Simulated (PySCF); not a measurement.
**RbCl (SMILES [Cl][Rb]) at TPSS/def2-TZVPP (core potential)**

Aim: the vertical ionisation energy of RbCl at TPSS/def2-TZVPP (core potential), from 2 runs. Input form: a Python script.

Program for the calculation: PySCF 2.14.0.

7 further runs of the same task are left out: 2 that didn't finish, 5 set aside as unsound or not needed. Runs told in other sessions of the task aren't counted.

**1. The structure to begin with**

RbCl has 2 atoms, charge 0, and is taken as a singlet. SMILES: `[Cl][Rb]`. The shape comes from GFN2-xTB, which is rough for such elements, and wasn't checked as a minimum.

Bond lengths: Cl1–Rb2 2.715 Å.

**2. The energy at TPSS/def2-TZVPP (core potential)**

job.py

```python
from pyscf import gto, dft

mol = gto.M(
    atom=[
    ('Cl', (0.000000, 0.000000, 0.000000)),
    ('Rb', (0.000000, 0.000000, 2.714820)),
],
    verbose=3,
    basis='def2-tzvpp',
    max_memory=1860,
    ecp={'Rb': 'def2-svp'},
)

ks = dft.RKS(mol)
ks.xc = 'tpss'
ks.conv_tol = 1e-10
ks.grids.level = 5
ks.kernel()
if not ks.converged:
    ks = ks.newton().run(ks.mo_coeff, ks.mo_occ)

energy = ks.e_tot
print('Final energy', energy)
```

Launch:

```bash
$ OMP_NUM_THREADS=1 python job.py
```

The log of the run:

```text
converged SCF energy = -484.405214911214
Final energy -484.40521491121433
```

Wall time 12 s (1 thread of Arm Neoverse V1, shared host); peak memory 0.42 GiB.

**3. The doublet cation, same level**

job.py

```python
from pyscf import gto, dft

mol = gto.M(
    atom='''
Cl   0.000000   0.000000   0.000000
Rb   0.000000   0.000000   2.714820
''',
    verbose=3,
    charge=1,
    spin=1,
    ecp={'Rb': 'def2-svp'},
    basis='def2-tzvpp',
    max_memory=1860,
)

mf = dft.UKS(mol, xc='tpss')
mf.conv_tol = 1e-10
mf.grids.level = 5
mf.kernel()
if not mf.converged:
    mf = mf.newton().run(mf.mo_coeff, mf.mo_occ)

e_tot = mf.e_tot
print('E(%s) = %.9f' % ('TPSS', e_tot))
```

Launch:

```bash
$ OMP_NUM_THREADS=1 python job.py
```

The log of the run:

```text
WARN: HOMO -0.444554283389664 >= LUMO -0.444554283389667

converged SCF energy = -484.086414297246  <S^2> = 0.75376832  2S+1 = 2.0037648
E(TPSS) = -484.086414297
```

Run time: 20 s. Hardware: 1 thread of Arm Neoverse V1, shared host; peak memory 0.43 GiB.

**4. Results**

At TPSS/def2-TZVPP (core potential):

```
                                          quantity          value
                        singlet RbCl: total energy  -484.40521 Eh
                       singlet RbCl: dipole moment         9.98 D
                         singlet RbCl: HOMO energy       -4.81 eV
                         singlet RbCl: LUMO energy       -1.66 eV
                       singlet RbCl: HOMO–LUMO gap        3.14 eV
                      doublet cation: total energy  -484.08641 Eh
doublet cation: HOMO energy (highest over α and β)      -13.35 eV
 doublet cation: LUMO energy (lowest over α and β)      -12.63 eV
                              doublet cation: ⟨S²⟩          0.754
vertical ionisation energy (to the doublet cation)       8.675 eV
```

In words: The vertical ionisation energy comes to 8.68 eV (200 kcal/mol). −ε(HOMO) before ionisation, 4.81 eV, is 3.87 eV below this ionisation energy.
